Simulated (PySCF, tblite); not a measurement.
# C₇H₁₀: diradical character, part 2 of 4

tblite 0.8.0 and PySCF 2.14.0. Atoms count from 0. The steps go on from the part before.

## Step 7: Diradical character: HF/def2-SVP, geometry of multiplicity 3

Job settings and geometry (Å):

```
{"job": {"kind": "bs", "xc": "HF", "basis": "def2-SVP", "rks": true, "grid": 1}, "charge": 0, "high_spin_multiplicity": 3}
C     -1.836201     0.414494    -1.398114
C     -1.000691    -0.410791    -0.654127
C     -0.966530    -1.785495    -0.860324
C     -0.115423     0.196331     0.396319
C      1.239381    -0.157393     0.400563
C      2.244556     0.349763     1.375226
C     -0.665602     1.081388     1.308946
H     -2.500074    -0.008632    -2.156048
H     -1.837780     1.496939    -1.256896
H     -0.333978    -2.435655    -0.253056
H     -1.590921    -2.248575    -1.628422
H      1.585298    -0.825422    -0.393646
H      1.892052     0.256649     2.416228
H      3.195764    -0.193474     1.291263
H      2.464369     1.421339     1.213926
H     -1.732161     1.313219     1.293474
H     -0.056154     1.559373     2.078268
```

Level: HF/def2-SVP high-spin, broken-symmetry and restricted single points, gas phase.

The log of the run:

```text
high-spin state, multiplicity 3
final grid: 132176 points
cycle   1  E = -270.4902560121  dE =  1.256e+00  |g| = 3.368e-01  |ddm| = 2.904e+00
cycle   2  E = -270.5885370017  dE = -9.828e-02  |g| = 1.179e-01  |ddm| = 5.267e-01
cycle   3  E = -270.6067039677  dE = -1.817e-02  |g| = 6.226e-02  |ddm| = 2.456e-01
cycle   4  E = -270.6127734685  dE = -6.070e-03  |g| = 3.858e-02  |ddm| = 1.126e-01
cycle   5  E = -270.6174538176  dE = -4.680e-03  |g| = 1.949e-02  |ddm| = 1.326e-01
cycle   6  E = -270.6187243377  dE = -1.271e-03  |g| = 4.954e-03  |ddm| = 9.624e-02
cycle   7  E = -270.6187695908  dE = -4.525e-05  |g| = 1.960e-03  |ddm| = 1.559e-02
cycle   8  E = -270.6187778316  dE = -8.241e-06  |g| = 1.091e-03  |ddm| = 5.145e-03
cycle   9  E = -270.6187812382  dE = -3.407e-06  |g| = 5.551e-04  |ddm| = 3.505e-03
cycle  10  E = -270.6187823907  dE = -1.152e-06  |g| = 2.347e-04  |ddm| = 2.480e-03
cycle  11  E = -270.6187825920  dE = -2.013e-07  |g| = 1.156e-04  |ddm| = 1.008e-03
cycle  12  E = -270.6187826312  dE = -3.924e-08  |g| = 4.871e-05  |ddm| = 4.775e-04
cycle  13  E = -270.6187826376  dE = -6.357e-09  |g| = 2.036e-05  |ddm| = 1.920e-04
converged SCF energy = -270.6187826376

broken-symmetry state, M_S = 0, start: spins of the second site flipped
final grid: 60984 points
cycle   1  E = -270.5984399122  dE = -2.779e-02  |g| = 7.666e-02  |ddm| = 2.481e-01
cycle   2  E = -270.6107440550  dE = -1.230e-02  |g| = 5.653e-02  |ddm| = 1.395e-01
cycle   3  E = -270.6233043841  dE = -1.256e-02  |g| = 2.476e-02  |ddm| = 2.421e-01
cycle   4  E = -270.6253636765  dE = -2.059e-03  |g| = 9.271e-03  |ddm| = 1.189e-01
cycle   5  E = -270.6255140844  dE = -1.504e-04  |g| = 3.559e-03  |ddm| = 2.943e-02
cycle   6  E = -270.6255386500  dE = -2.457e-05  |g| = 1.624e-03  |ddm| = 1.132e-02
cycle   7  E = -270.6255431760  dE = -4.526e-06  |g| = 5.103e-04  |ddm| = 4.991e-03
cycle   8  E = -270.6255437504  dE = -5.745e-07  |g| = 2.084e-04  |ddm| = 1.852e-03
cycle   9  E = -270.6255438607  dE = -1.103e-07  |g| = 1.050e-04  |ddm| = 7.983e-04
cycle  10  E = -270.6255438892  dE = -2.841e-08  |g| = 5.120e-05  |ddm| = 3.537e-04
cycle  11  E = -270.6255438963  dE = -7.099e-09  |g| = 1.738e-05  |ddm| = 2.042e-04
converged SCF energy = -270.6255438963

<S^2> high spin = 2.3895, broken symmetry = 1.4650
E(HS) - E(BS) = 1483.92 cm-1
J_noodleman = -1483.92 cm-1
J_unprojected = -741.96 cm-1
J_yamaguchi = -1605.00 cm-1

restricted closed-shell singlet
final grid: 60984 points
cycle   1  E = -270.3618592885  dE =  5.076e-02  |g| = 6.453e-01  |ddm| = 1.452e+00
cycle   2  E = -270.3202744393  dE =  4.158e-02  |g| = 7.275e-01  |ddm| = 1.699e+00
cycle   3  E = -270.4813915234  dE = -1.611e-01  |g| = 2.418e-02  |ddm| = 9.685e-01
cycle   4  E = -270.4817907770  dE = -3.993e-04  |g| = 1.994e-02  |ddm| = 1.232e-01
cycle   5  E = -270.4819540621  dE = -1.633e-04  |g| = 1.384e-02  |ddm| = 5.306e-02
cycle   6  E = -270.4820609670  dE = -1.069e-04  |g| = 8.376e-03  |ddm| = 4.856e-02
cycle   7  E = -270.4821092096  dE = -4.824e-05  |g| = 4.287e-03  |ddm| = 3.841e-02
cycle   8  E = -270.4821235792  dE = -1.437e-05  |g| = 1.499e-03  |ddm| = 2.584e-02
cycle   9  E = -270.4821255136  dE = -1.934e-06  |g| = 3.200e-04  |ddm| = 1.091e-02
cycle  10  E = -270.4821255916  dE = -7.803e-08  |g| = 9.862e-05  |ddm| = 1.698e-03
cycle  11  E = -270.4821256001  dE = -8.533e-09  |g| = 4.960e-05  |ddm| = 4.736e-04
converged SCF energy = -270.4821256001
```

Run time: 12 s. Hardware: 1 thread of Arm Neoverse N1, shared host; peak memory 0.4 GiB.

The high-spin determinant is itself spin-contaminated (⟨S²⟩ 2.39 against 2.00), which the projection doesn't allow for.

In short:

```tsv
quantity	value
J (Yamaguchi)	-1605 cm⁻¹
low less high spin, projected	-11.0 kcal/mol
closed shell less high spin (no spin gap: the broken-symmetry state lies far lower)	85.8 kcal/mol
```

## Step 8: Diradical character: r2SCAN/def2-SVP, geometry of multiplicity 3

The job, as its differences from that of step 7:

```diff
@@ -1,2 +1,2 @@
-{"job": {"kind": "bs", "xc": "HF", "basis": "def2-SVP", "rks": true, "grid": 1}, "charge": 0, "high_spin_multiplicity": 3}
+{"job": {"kind": "bs", "xc": "r2SCAN", "basis": "def2-SVP", "rks": true, "grid": 2}, "charge": 0, "high_spin_multiplicity": 3}
 C     -1.836201     0.414494    -1.398114
```

With the program's defaults for keys left out, this is: r2SCAN/def2-SVP high-spin, broken-symmetry and restricted single points, gas phase.

The log of the run:

```text
high-spin state, multiplicity 3
final grid: 132176 points
cycle   1  E = -272.2711796999  dE = -3.442e-02  |g| = 7.297e-02  |ddm| = 6.165e-01
cycle   2  E = -272.2715564533  dE = -3.768e-04  |g| = 8.481e-02  |ddm| = 2.163e-01
cycle   3  E = -272.2758188112  dE = -4.262e-03  |g| = 1.749e-02  |ddm| = 1.226e-01
cycle   4  E = -272.2760217237  dE = -2.029e-04  |g| = 1.454e-02  |ddm| = 3.529e-02
cycle   5  E = -272.2762019727  dE = -1.802e-04  |g| = 3.220e-03  |ddm| = 3.072e-02
cycle   6  E = -272.2762068721  dE = -4.899e-06  |g| = 1.672e-03  |ddm| = 5.967e-03
cycle   7  E = -272.2762083232  dE = -1.451e-06  |g| = 7.277e-04  |ddm| = 2.823e-03
cycle   8  E = -272.2762086438  dE = -3.206e-07  |g| = 2.066e-04  |ddm| = 1.072e-03
cycle   9  E = -272.2762086707  dE = -2.689e-08  |g| = 7.685e-05  |ddm| = 3.525e-04
cycle  10  E = -272.2762086729  dE = -2.164e-09  |g| = 6.743e-05  |ddm| = 1.677e-04
converged SCF energy = -272.2762086729

broken-symmetry state, M_S = 0, start: spins of the second site flipped
final grid: 132176 points
cycle   1  E = -272.2756504160  dE = -1.062e-02  |g| = 2.872e-02  |ddm| = 2.460e-01
cycle   2  E = -272.2774601903  dE = -1.810e-03  |g| = 1.680e-02  |ddm| = 8.696e-02
cycle   3  E = -272.2777296087  dE = -2.694e-04  |g| = 2.225e-02  |ddm| = 5.760e-02
cycle   4  E = -272.2780851400  dE = -3.555e-04  |g| = 2.909e-03  |ddm| = 3.785e-02
cycle   5  E = -272.2780885281  dE = -3.388e-06  |g| = 2.450e-03  |ddm| = 6.800e-03
cycle   6  E = -272.2780917311  dE = -3.203e-06  |g| = 1.066e-03  |ddm| = 3.965e-03
cycle   7  E = -272.2780924083  dE = -6.771e-07  |g| = 2.695e-04  |ddm| = 1.657e-03
cycle   8  E = -272.2780924468  dE = -3.853e-08  |g| = 1.166e-04  |ddm| = 3.935e-04
cycle   9  E = -272.2780924527  dE = -5.928e-09  |g| = 7.648e-05  |ddm| = 2.284e-04
converged SCF energy = -272.2780924527

<S^2> high spin = 2.0852, broken symmetry = 1.1121
E(HS) - E(BS) = 413.44 cm-1
J_noodleman = -413.44 cm-1
J_unprojected = -206.72 cm-1
J_yamaguchi = -424.84 cm-1

restricted closed-shell singlet
final grid: 132176 points
cycle   1  E = -271.2798687280  dE =  8.421e-01  |g| = 1.637e+00  |ddm| = 2.559e+00
cycle   2  E = -255.0852525290  dE =  1.619e+01  |g| = 6.310e+00  |ddm| = 1.731e+01
cycle   3  E = -271.5060762556  dE = -1.642e+01  |g| = 1.456e+00  |ddm| = 1.676e+01
cycle   4  E = -272.0397919389  dE = -5.337e-01  |g| = 6.107e-01  |ddm| = 1.246e+00
cycle   5  E = -271.9810682800  dE =  5.872e-02  |g| = 6.969e-01  |ddm| = 2.202e+00
cycle   6  E = -272.0550452479  dE = -7.398e-02  |g| = 5.518e-01  |ddm| = 2.159e+00
cycle   7  E = -272.0536276905  dE =  1.418e-03  |g| = 5.394e-01  |ddm| = 2.079e+00
cycle   8  E = -272.0552555422  dE = -1.628e-03  |g| = 5.474e-01  |ddm| = 2.076e+00
cycle   9  E = -272.1410566917  dE = -8.580e-02  |g| = 4.150e-01  |ddm| = 1.875e+00
cycle  10  E = -272.0248409447  dE =  1.162e-01  |g| = 5.880e-01  |ddm| = 6.746e-01
cycle  11  E = -272.0119462073  dE =  1.289e-02  |g| = 6.156e-01  |ddm| = 7.950e-02
cycle  12  E = -272.0355924492  dE = -2.365e-02  |g| = 5.758e-01  |ddm| = 1.626e-01
cycle  13  E = -272.0364141259  dE = -8.217e-04  |g| = 5.740e-01  |ddm| = 2.925e-02
cycle  14  E = -272.0524136954  dE = -1.600e-02  |g| = 5.480e-01  |ddm| = 9.917e-02
cycle  15  E = -272.0633152661  dE = -1.090e-02  |g| = 5.361e-01  |ddm| = 1.515e-01
cycle  16  E = -272.2018282097  dE = -1.385e-01  |g| = 2.669e-01  |ddm| = 1.580e+00
cycle  17  E = -272.1225406014  dE =  7.929e-02  |g| = 4.532e-01  |ddm| = 1.339e+00
cycle  18  E = -272.2191883516  dE = -9.665e-02  |g| = 1.885e-01  |ddm| = 6.218e-01
cycle  19  E = -272.1732492092  dE =  4.594e-02  |g| = 3.516e-01  |ddm| = 3.427e-01
cycle  20  E = -272.1972923708  dE = -2.404e-02  |g| = 2.817e-01  |ddm| = 1.576e-01
cycle  21  E = -272.1974919391  dE = -1.996e-04  |g| = 2.808e-01  |ddm| = 2.010e-02
cycle  22  E = -272.2310691398  dE = -3.358e-02  |g| = 1.019e-01  |ddm| = 3.407e-01
cycle  23  E = -272.2295814307  dE =  1.488e-03  |g| = 1.160e-01  |ddm| = 3.743e-02
cycle  24  E = -272.2339045885  dE = -4.323e-03  |g| = 6.344e-02  |ddm| = 9.307e-02
cycle  25  E = -272.2332786019  dE =  6.260e-04  |g| = 7.358e-02  |ddm| = 2.366e-01
cycle  26  E = -272.2357009327  dE = -2.422e-03  |g| = 1.107e-02  |ddm| = 1.459e-01
cycle  27  E = -272.2357441825  dE = -4.325e-05  |g| = 5.090e-03  |ddm| = 1.006e-02
cycle  28  E = -272.2357434075  dE =  7.750e-07  |g| = 5.246e-03  |ddm| = 5.741e-04
cycle  29  E = -272.2357538711  dE = -1.046e-05  |g| = 2.161e-03  |ddm| = 5.342e-03
cycle  30  E = -272.2357556051  dE = -1.734e-06  |g| = 9.188e-04  |ddm| = 2.126e-03
cycle  31  E = -272.2357559894  dE = -3.842e-07  |g| = 5.066e-05  |ddm| = 1.673e-03
cycle  32  E = -272.2357559905  dE = -1.140e-09  |g| = 1.002e-05  |ddm| = 1.055e-04
converged SCF energy = -272.2357559905
```

Run time: 3.2 min. Hardware: 1 thread of Arm Neoverse N1, shared host; peak memory 0.55 GiB.

In short:

```tsv
quantity	value
J (Yamaguchi)	-425 cm⁻¹
low less high spin, projected	-2.5 kcal/mol
closed shell less high spin (no spin gap: the broken-symmetry state lies far lower)	25.4 kcal/mol
```

## Step 9: Diradical character: BHandHLYP/def2-SVP, geometry of multiplicity 3

The job, as its differences from that of step 8:

```diff
@@ -1,2 +1,2 @@
-{"job": {"kind": "bs", "xc": "r2SCAN", "basis": "def2-SVP", "rks": true, "grid": 2}, "charge": 0, "high_spin_multiplicity": 3}
+{"job": {"kind": "bs", "xc": "BHandHLYP", "basis": "def2-SVP", "rks": true, "grid": 1}, "charge": 0, "high_spin_multiplicity": 3}
 C     -1.836201     0.414494    -1.398114
```

Level: BHandHLYP/def2-SVP high-spin, broken-symmetry and restricted single points, gas phase.

The log of the run:

```text
high-spin state, multiplicity 3
final grid: 60984 points
cycle   1  E = -272.2657377786  dE = -1.674e-02  |g| = 5.122e-02  |ddm| = 4.764e-01
cycle   2  E = -272.2683421523  dE = -2.604e-03  |g| = 3.443e-02  |ddm| = 1.290e-01
cycle   3  E = -272.2693096307  dE = -9.675e-04  |g| = 1.311e-02  |ddm| = 4.908e-02
cycle   4  E = -272.2697908292  dE = -4.812e-04  |g| = 7.495e-03  |ddm| = 4.880e-02
cycle   5  E = -272.2698544189  dE = -6.359e-05  |g| = 1.741e-03  |ddm| = 1.665e-02
cycle   6  E = -272.2698588709  dE = -4.452e-06  |g| = 6.263e-04  |ddm| = 4.991e-03
cycle   7  E = -272.2698591983  dE = -3.274e-07  |g| = 1.946e-04  |ddm| = 1.081e-03
cycle   8  E = -272.2698592985  dE = -1.002e-07  |g| = 1.157e-04  |ddm| = 5.367e-04
cycle   9  E = -272.2698593493  dE = -5.088e-08  |g| = 6.835e-05  |ddm| = 5.193e-04
cycle  10  E = -272.2698593621  dE = -1.278e-08  |g| = 3.122e-05  |ddm| = 2.503e-04
cycle  11  E = -272.2698593652  dE = -3.083e-09  |g| = 9.563e-06  |ddm| = 1.625e-04
converged SCF energy = -272.2698593652

broken-symmetry state, M_S = 0, start: spins of the second site flipped
final grid: 60984 points
cycle   1  E = -272.2665598091  dE = -1.266e-02  |g| = 3.826e-02  |ddm| = 1.846e-01
cycle   2  E = -272.2702756244  dE = -3.716e-03  |g| = 2.312e-02  |ddm| = 8.969e-02
cycle   3  E = -272.2722559035  dE = -1.980e-03  |g| = 8.829e-03  |ddm| = 1.060e-01
cycle   4  E = -272.2723803971  dE = -1.245e-04  |g| = 3.313e-03  |ddm| = 2.620e-02
cycle   5  E = -272.2723923756  dE = -1.198e-05  |g| = 1.571e-03  |ddm| = 8.733e-03
cycle   6  E = -272.2723943432  dE = -1.968e-06  |g| = 4.314e-04  |ddm| = 2.222e-03
cycle   7  E = -272.2723947984  dE = -4.552e-07  |g| = 1.641e-04  |ddm| = 1.684e-03
cycle   8  E = -272.2723948509  dE = -5.255e-08  |g| = 9.235e-05  |ddm| = 4.144e-04
cycle   9  E = -272.2723948759  dE = -2.495e-08  |g| = 3.775e-05  |ddm| = 3.596e-04
cycle  10  E = -272.2723948805  dE = -4.656e-09  |g| = 1.794e-05  |ddm| = 1.685e-04
converged SCF energy = -272.2723948805

<S^2> high spin = 2.1236, broken symmetry = 1.1570
E(HS) - E(BS) = 556.48 cm-1
J_noodleman = -556.48 cm-1
J_unprojected = -278.24 cm-1
J_yamaguchi = -575.69 cm-1

restricted closed-shell singlet
final grid: 60984 points
cycle   1  E = -271.7299499427  dE =  3.868e-01  |g| = 1.162e+00  |ddm| = 2.054e+00
cycle   2  E = -270.5215109251  dE =  1.208e+00  |g| = 2.321e+00  |ddm| = 3.857e+00
cycle   3  E = -272.0707401434  dE = -1.549e+00  |g| = 5.760e-01  |ddm| = 2.465e+00
cycle   4  E = -272.1942867693  dE = -1.235e-01  |g| = 1.600e-01  |ddm| = 1.075e+00
cycle   5  E = -272.2005957347  dE = -6.309e-03  |g| = 7.076e-02  |ddm| = 1.547e-01
cycle   6  E = -272.2015938279  dE = -9.981e-04  |g| = 4.194e-02  |ddm| = 5.390e-02
cycle   7  E = -272.2020044793  dE = -4.107e-04  |g| = 2.043e-02  |ddm| = 3.983e-02
cycle   8  E = -272.2021278733  dE = -1.234e-04  |g| = 4.661e-03  |ddm| = 2.428e-02
cycle   9  E = -272.2021347473  dE = -6.874e-06  |g| = 6.557e-04  |ddm| = 6.335e-03
cycle  10  E = -272.2021348816  dE = -1.342e-07  |g| = 1.307e-04  |ddm| = 1.145e-03
cycle  11  E = -272.2021348866  dE = -5.084e-09  |g| = 7.381e-05  |ddm| = 2.981e-04
converged SCF energy = -272.2021348866
```

Wall time 38 s (1 thread of Arm Neoverse N1, shared host); peak memory 0.59 GiB.

Key values:

```tsv
quantity	value
J (Yamaguchi)	-576 cm⁻¹
low less high spin, projected	-3.5 kcal/mol
closed shell less high spin (no spin gap: the broken-symmetry state lies far lower)	42.5 kcal/mol
```

## Step 10: Diradical character: BHandHLYP/def2-SVP, grid 0, geometry of multiplicity 3

The job, as its differences from that of step 9:

```diff
@@ -1,2 +1,2 @@
-{"job": {"kind": "bs", "xc": "BHandHLYP", "basis": "def2-SVP", "rks": true, "grid": 1}, "charge": 0, "high_spin_multiplicity": 3}
+{"job": {"kind": "bs", "xc": "BHandHLYP", "basis": "def2-SVP", "rks": true, "grid": 0}, "charge": 0, "high_spin_multiplicity": 3}
 C     -1.836201     0.414494    -1.398114
```

Level: BHandHLYP/def2-SVP high-spin, broken-symmetry and restricted single points, gas phase.

The log of the run:

```text
high-spin state, multiplicity 3
final grid: 13808 points
cycle   1  E = -272.1879735494  dE =  7.817e-01  |g| = 2.096e-01  |ddm| = 2.992e+00
cycle   2  E = -272.2217575445  dE = -3.378e-02  |g| = 9.805e-02  |ddm| = 3.984e-01
cycle   3  E = -272.2283624768  dE = -6.605e-03  |g| = 4.651e-02  |ddm| = 1.699e-01
cycle   4  E = -272.2306539790  dE = -2.292e-03  |g| = 2.072e-02  |ddm| = 8.096e-02
cycle   5  E = -272.2311995726  dE = -5.456e-04  |g| = 1.130e-02  |ddm| = 3.751e-02
cycle   6  E = -272.2315230805  dE = -3.235e-04  |g| = 2.782e-03  |ddm| = 4.449e-02
cycle   7  E = -272.2315309459  dE = -7.865e-06  |g| = 9.982e-04  |ddm| = 6.152e-03
cycle   8  E = -272.2315319303  dE = -9.844e-07  |g| = 3.451e-04  |ddm| = 1.873e-03
cycle   9  E = -272.2315321371  dE = -2.068e-07  |g| = 1.967e-04  |ddm| = 8.161e-04
cycle  10  E = -272.2315322465  dE = -1.094e-07  |g| = 9.560e-05  |ddm| = 6.463e-04
cycle  11  E = -272.2315322894  dE = -4.288e-08  |g| = 3.910e-05  |ddm| = 5.132e-04
cycle  12  E = -272.2315322962  dE = -6.820e-09  |g| = 1.889e-05  |ddm| = 2.354e-04
converged SCF energy = -272.2315322962

broken-symmetry state, M_S = 0, start: spins of the second site flipped
final grid: 13808 points
cycle   1  E = -272.2281708556  dE = -1.272e-02  |g| = 3.851e-02  |ddm| = 1.843e-01
cycle   2  E = -272.2319266810  dE = -3.756e-03  |g| = 2.334e-02  |ddm| = 8.979e-02
cycle   3  E = -272.2339510141  dE = -2.024e-03  |g| = 8.805e-03  |ddm| = 1.073e-01
cycle   4  E = -272.2340752712  dE = -1.243e-04  |g| = 3.393e-03  |ddm| = 2.618e-02
cycle   5  E = -272.2340876053  dE = -1.233e-05  |g| = 1.584e-03  |ddm| = 8.796e-03
cycle   6  E = -272.2340896079  dE = -2.003e-06  |g| = 4.382e-04  |ddm| = 2.229e-03
cycle   7  E = -272.2340900808  dE = -4.729e-07  |g| = 1.629e-04  |ddm| = 1.712e-03
cycle   8  E = -272.2340901331  dE = -5.236e-08  |g| = 9.377e-05  |ddm| = 4.143e-04
cycle   9  E = -272.2340901582  dE = -2.506e-08  |g| = 3.771e-05  |ddm| = 3.590e-04
cycle  10  E = -272.2340901629  dE = -4.768e-09  |g| = 1.650e-05  |ddm| = 1.718e-04
converged SCF energy = -272.2340901629

<S^2> high spin = 2.1253, broken symmetry = 1.1592
E(HS) - E(BS) = 561.39 cm-1
J_noodleman = -561.39 cm-1
J_unprojected = -280.69 cm-1
J_yamaguchi = -581.08 cm-1

restricted closed-shell singlet
final grid: 13808 points
cycle   1  E = -271.6940128708  dE =  3.845e-01  |g| = 1.158e+00  |ddm| = 2.047e+00
cycle   2  E = -270.4981525764  dE =  1.196e+00  |g| = 2.310e+00  |ddm| = 3.841e+00
cycle   3  E = -272.0334844987  dE = -1.535e+00  |g| = 5.727e-01  |ddm| = 2.451e+00
cycle   4  E = -272.1556249534  dE = -1.221e-01  |g| = 1.590e-01  |ddm| = 1.067e+00
cycle   5  E = -272.1618724395  dE = -6.247e-03  |g| = 7.015e-02  |ddm| = 1.538e-01
cycle   6  E = -272.1628526565  dE = -9.802e-04  |g| = 4.163e-02  |ddm| = 5.314e-02
cycle   7  E = -272.1632579810  dE = -4.053e-04  |g| = 2.024e-02  |ddm| = 3.947e-02
cycle   8  E = -272.1633788053  dE = -1.208e-04  |g| = 4.704e-03  |ddm| = 2.388e-02
cycle   9  E = -272.1633858082  dE = -7.003e-06  |g| = 6.564e-04  |ddm| = 6.384e-03
cycle  10  E = -272.1633859429  dE = -1.347e-07  |g| = 1.282e-04  |ddm| = 1.141e-03
cycle  11  E = -272.1633859478  dE = -4.879e-09  |g| = 7.329e-05  |ddm| = 2.958e-04
converged SCF energy = -272.1633859478
```

Run time: 22 s. Hardware: 1 thread of Arm Neoverse N1, shared host; peak memory 0.59 GiB.

In short:

```tsv
quantity	value
J (Yamaguchi)	-581 cm⁻¹
low less high spin, projected	-3.5 kcal/mol
closed shell less high spin (no spin gap: the broken-symmetry state lies far lower)	42.8 kcal/mol
```

[end of part 2 of 4]
